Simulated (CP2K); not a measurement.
**TiF4 (SMILES [F][Ti]([F])([F])[F]) at PBE0/TZV2P-MOLOPT-PBE0-GTH (core potential)**

What is the energy change on altering one bond length of TiF4 at PBE0/TZV2P-MOLOPT-PBE0-GTH (core potential)? 

Program for the calculation: CP2K 2026.2.

4 further runs of the same task are left out: 3 that didn't finish, 1 set aside as unsound or not needed.

## 1. Starting point

The species is TiF4 (5 atoms), meant as a singlet with charge 0. SMILES: `[F][Ti]([F])([F])[F]`. The shape is that of a PBE0-D4/def2-TZVP optimisation.

Bond lengths: F1–Ti2 1.740 Å, Ti2–F3 1.740 Å, Ti2–F4 1.740 Å, Ti2–F5 1.740 Å. Angles: F1–Ti2–F3 109.5°, F1–Ti2–F4 109.5°, F1–Ti2–F5 109.5°, F3–Ti2–F4 109.5°, F3–Ti2–F5 109.5°, F4–Ti2–F5 109.5°.

## 2. A single-point energy at PBE0/TZV2P-MOLOPT-PBE0-GTH (core potential)

Input file molecule.xyz:

```xyz
5

F      0.175050    -0.756690     1.556510
Ti    -0.000010     0.000040     0.000020
F     -1.250130     1.207040     0.079520
F     -0.427660    -1.200750    -1.183680
F      1.502740     0.750380    -0.452370
```

Input file run.inp:

```
&FORCE_EVAL
 METHOD Quickstep
 &DFT
  BASIS_SET_FILE_NAME BASIS_MOLOPT_UZH
  BASIS_SET_FILE_NAME BASIS_ADMM_UZH
  POTENTIAL_FILE_NAME POTENTIAL_UZH
  CHARGE 0
  MULTIPLICITY 1
  &QS
   METHOD GPW
   EPS_DEFAULT 1.0E-10
  &END QS
  &MGRID
   CUTOFF 400
   REL_CUTOFF 50
   NGRIDS 4
  &END MGRID
  &POISSON
   PERIODIC NONE
   POISSON_SOLVER MULTIPOLE
  &END POISSON
  &SCF
   SCF_GUESS ATOMIC
   EPS_SCF 1.0E-06
   MAX_SCF 30
   &OT ON
    MINIMIZER CG
    PRECONDITIONER FULL_SINGLE_INVERSE
   &END OT
   &OUTER_SCF
    EPS_SCF 1.0E-06
    MAX_SCF 10
   &END OUTER_SCF
  &END SCF
  &XC
   &XC_FUNCTIONAL
    &PBE
     SCALE_X 0.75
     SCALE_C 1.0
    &END PBE
   &END XC_FUNCTIONAL
   &HF
    FRACTION 0.25
    &SCREENING
     EPS_SCHWARZ 1.0E-09
     SCREEN_ON_INITIAL_P F
    &END SCREENING
    &INTERACTION_POTENTIAL
     POTENTIAL_TYPE COULOMB
    &END INTERACTION_POTENTIAL
    &MEMORY
     MAX_MEMORY 1050
    &END MEMORY
   &END HF
  &END XC
  &AUXILIARY_DENSITY_MATRIX_METHOD
   ADMM_TYPE ADMMS
   EXCH_CORRECTION_FUNC PBEX
  &END AUXILIARY_DENSITY_MATRIX_METHOD
  &PRINT
   &MOMENTS
    PERIODIC F
    REFERENCE COM
    MAX_MOMENT 1
   &END MOMENTS
   &MO_CUBES
    NLUMO 3
    NHOMO -1
    WRITE_CUBE F
   &END MO_CUBES
   &HIRSHFELD OFF
   &END HIRSHFELD
  &END PRINT
 &END DFT
 &SUBSYS
  &CELL
   ABC [angstrom] 9.8 9.4 9.7
   PERIODIC NONE
  &END CELL
  &TOPOLOGY
   COORD_FILE_NAME molecule.xyz
   COORD_FILE_FORMAT XYZ
   &CENTER_COORDINATES
   &END CENTER_COORDINATES
  &END TOPOLOGY
  &KIND F
   BASIS_SET ORB TZV2P-MOLOPT-PBE0-GTH-q7
   BASIS_SET AUX_FIT admm-tzp-q7
   POTENTIAL GTH-PBE0-q7
  &END KIND
  &KIND Ti
   BASIS_SET ORB TZV2P-MOLOPT-PBE0-GTH-q12
   BASIS_SET AUX_FIT admm-tzp-q12
   POTENTIAL GTH-PBE0-q12
  &END KIND
 &END SUBSYS
&END FORCE_EVAL

&GLOBAL
 PROJECT_NAME run
 RUN_TYPE ENERGY
 PRINT_LEVEL MEDIUM
&END GLOBAL
```

On the command line:

```sh
$ OMP_NUM_THREADS=1 cp2k.psmp -i run.inp > run.out 2>&1
```

The program printed:

```text
CP2K| version string:                                       CP2K version 2026.2
[...]
 GLOBAL| Method name                                                        CP2K
[...]
 GLOBAL| Run type                                                         ENERGY
[...]
 DFT| Spin restricted Kohn-Sham (RKS) calculation                            RKS
 DFT| Multiplicity                                                             1
[...]
 DFT| Charge                                                                   0
[...]
 FUNCTIONAL| PBE:
 QS| Method:                                                                 GPW
[...]
 QS| Density cutoff [a.u.]:                                                200.0
[...]
 QS| Relative density cutoff [a.u.]:                                        25.0
[...]
                             - Atoms:                                          5
[...]
                             - Spherical basis functions:                    153
[...]
 Number of electrons:                                                         40
[...]
     1 OT CG       0.80E-01    6.7     0.12903857      -149.5845353760 -1.50E+02
[...]
    10 OT CG       0.11E+00    3.3     0.00000086      -154.4554452643 -5.52E-10
  *** SCF run converged in    10 steps ***
[...]
  Overlap energy of the core charge distribution:               0.00000000000428
  Self energy of the core charge distribution:               -369.09055937433186
  Core Hamiltonian energy:                                     98.52267776198529
  Hartree energy:                                             141.81499288573136
  Exchange-correlation energy:                                -19.71339078868018
  Hartree-Fock Exchange energy:                                -5.98916574900008
  Total energy:                                              -154.45544526429123
[...]
                     Mulliken Population Analysis
 #  Atom  Element  Kind  Atomic population                           Net charge
       1     F        1          7.448257                             -0.448257
       2     Ti       2         10.206597                              1.793403
       3     F        1          7.448360                             -0.448360
       4     F        1          7.448431                             -0.448431
       5     F        1          7.448355                             -0.448355
 # Total charge                             40.000000                  0.000000
[...]
  Dipole moment [Debye]
    X=  0.4457016E-04 Y=  0.9173726E-04 Z=  0.4871845E-03  Total=      0.0004977
[...]
 HOMO - LUMO gap [eV] :    9.602276
 ENERGY| Total FORCE_EVAL ( QS ) energy [hartree]           -154.455445264291228
[...]
```

Run time: 3.8 min. Hardware: 1 thread of Arm Neoverse N1, shared host; peak memory 0.9 GiB.

## 3. The distorted shape

Input file calc.inp:

```
&GLOBAL
  PROJECT calc
  RUN_TYPE ENERGY
  PRINT_LEVEL MEDIUM
&END

&FORCE_EVAL
  METHOD QUICKSTEP
  &DFT
    BASIS_SET_FILE_NAME BASIS_MOLOPT_UZH
    BASIS_SET_FILE_NAME BASIS_ADMM_UZH
    POTENTIAL_FILE_NAME POTENTIAL_UZH
    # Quickstep
    &QS
      METHOD GPW
      EPS_DEFAULT 1.0E-10
    &END
    # plane-wave cutoff in Ry
    &MGRID
      CUTOFF 400
      REL_CUTOFF 50
      NGRIDS 4
    &END
    # cluster boundary conditions
    &POISSON
      PERIODIC NONE
      POISSON_SOLVER MULTIPOLE
    &END
    &SCF
      SCF_GUESS ATOMIC
      EPS_SCF 1.0E-06
      MAX_SCF 80
      ADDED_MOS 3
      &DIAGONALIZATION
        ALGORITHM STANDARD
      &END
      &MIXING
        METHOD DIRECT_P_MIXING
        ALPHA 0.4
      &END
    &END
    # functional
    &XC
      &XC_FUNCTIONAL
        &PBE
          SCALE_X 0.75
          SCALE_C 1.0
        &END
      &END
      # exact exchange
      &HF
        FRACTION 0.25
        &SCREENING
          EPS_SCHWARZ 1.0E-09
        &END
        &MEMORY
          MAX_MEMORY 1050
        &END
      &END
    &END
    &AUXILIARY_DENSITY_MATRIX_METHOD
      ADMM_TYPE ADMMS
      EXCH_CORRECTION_FUNC PBEX
    &END
    &PRINT
      &MOMENTS
        PERIODIC F
        REFERENCE COM
        MAX_MOMENT 1
      &END
      &MO ON
        ENERGIES T
        OCCUPATION_NUMBERS T
        NDIGITS 6
        &EACH
          QS_SCF 0
        &END
        ADD_LAST NUMERIC
      &END
      &HIRSHFELD OFF
      &END
    &END
  &END
  &SUBSYS
    &CELL
      ABC 9.8 9.6 9.9
      PERIODIC NONE
    &END
    &COORD
      SCALED T
      F    0.50497398   0.43023000   0.64735924
      Ti   0.48711071   0.50905604   0.49013803
      F    0.35954745   0.63478521   0.49816833
      F    0.43692847   0.36521479   0.35264076
      F    0.64045255   0.58721646   0.44444207
    &END
    &KIND F
      BASIS_SET ORB TZV2P-MOLOPT-PBE0-GTH-q7
      BASIS_SET AUX_FIT admm-tzp-q7
      POTENTIAL GTH-PBE0-q7
    &END
    &KIND Ti
      BASIS_SET ORB TZV2P-MOLOPT-PBE0-GTH-q12
      BASIS_SET AUX_FIT admm-tzp-q12
      POTENTIAL GTH-PBE0-q12
    &END
  &END
&END
```

On the command line:

```sh
$ OMP_NUM_THREADS=1 cp2k.psmp -i calc.inp > calc.out 2>&1
```

The program printed:

```text
CP2K| version string:                                       CP2K version 2026.2
[...]
 GLOBAL| Method name                                                        CP2K
[...]
 GLOBAL| Run type                                                         ENERGY
[...]
 DFT| Spin restricted Kohn-Sham (RKS) calculation                            RKS
 DFT| Multiplicity                                                             1
[...]
 DFT| Charge                                                                   0
[...]
 FUNCTIONAL| PBE:
 QS| Method:                                                                 GPW
[...]
 QS| Density cutoff [a.u.]:                                                200.0
[...]
 QS| Relative density cutoff [a.u.]:                                        25.0
[...]
                             - Atoms:                                          5
[...]
                             - Spherical basis functions:                    153
[...]
 Number of electrons:                                                         40
[...]
     1 P_Mix/Diag. 0.40E+00    6.7     1.73666224      -149.4993593759 -1.49E+02
[...]
    18 DIIS/Diag.  0.25E-05    3.3     0.00000090      -154.4347570375 -5.31E-12
  *** SCF run converged in    18 steps ***
[...]
  Overlap energy of the core charge distribution:               0.00000000000321
  Self energy of the core charge distribution:               -369.09055937433186
  Core Hamiltonian energy:                                     98.17154223751126
  Hartree energy:                                             142.09662373557669
  Exchange-correlation energy:                                -19.64759366130751
  Hartree-Fock Exchange energy:                                -5.96476997497998
  Total energy:                                              -154.43475703752819
[...]
                     Mulliken Population Analysis
 #  Atom  Element  Kind  Atomic population                           Net charge
       1     F        1          7.423450                             -0.423450
       2     Ti       2         10.181187                              1.818813
       3     F        1          7.423897                             -0.423897
       4     F        1          7.547546                             -0.547546
       5     F        1          7.423919                             -0.423919
 # Total charge                             40.000000                 -0.000000
[...]
  Dipole moment [Debye]
    X=  0.3811783E+00 Y=  0.1067618E+01 Z=  0.1050825E+01  Total=      1.5457486
 ENERGY| Total FORCE_EVAL ( QS ) energy [hartree]           -154.434757037528186
[...]
```

Wall time 66 s (1 thread of Arm Neoverse N1, shared host); peak memory 0.9 GiB.

## 4. What came out

Level: PBE0/TZV2P-MOLOPT-PBE0-GTH (core potential).

| quantity | value |
| --- | --- |
| first shape: total energy | -154.45545 Eh |
| first shape: dipole moment | 0.00 D |
| first shape: HOMO energy | -12.45 eV |
| first shape: LUMO energy | -2.84 eV |
| first shape: HOMO–LUMO gap | 9.60 eV |
| distorted shape: total energy | -154.43476 Eh |
| distorted shape: dipole moment | 1.55 D |
| distorted shape: HOMO energy | -11.23 eV |
| distorted shape: LUMO energy | -3.63 eV |
| distorted shape: HOMO–LUMO gap | 7.59 eV |
| energy change with the Ti2–F4 bond stretched from 1.740 to 2.000 Å | 0.563 eV |

**Reading.** With the Ti2–F4 bond stretched from 1.740 to 2.000 Å the energy rises by 0.56 eV (13.0 kcal/mol).
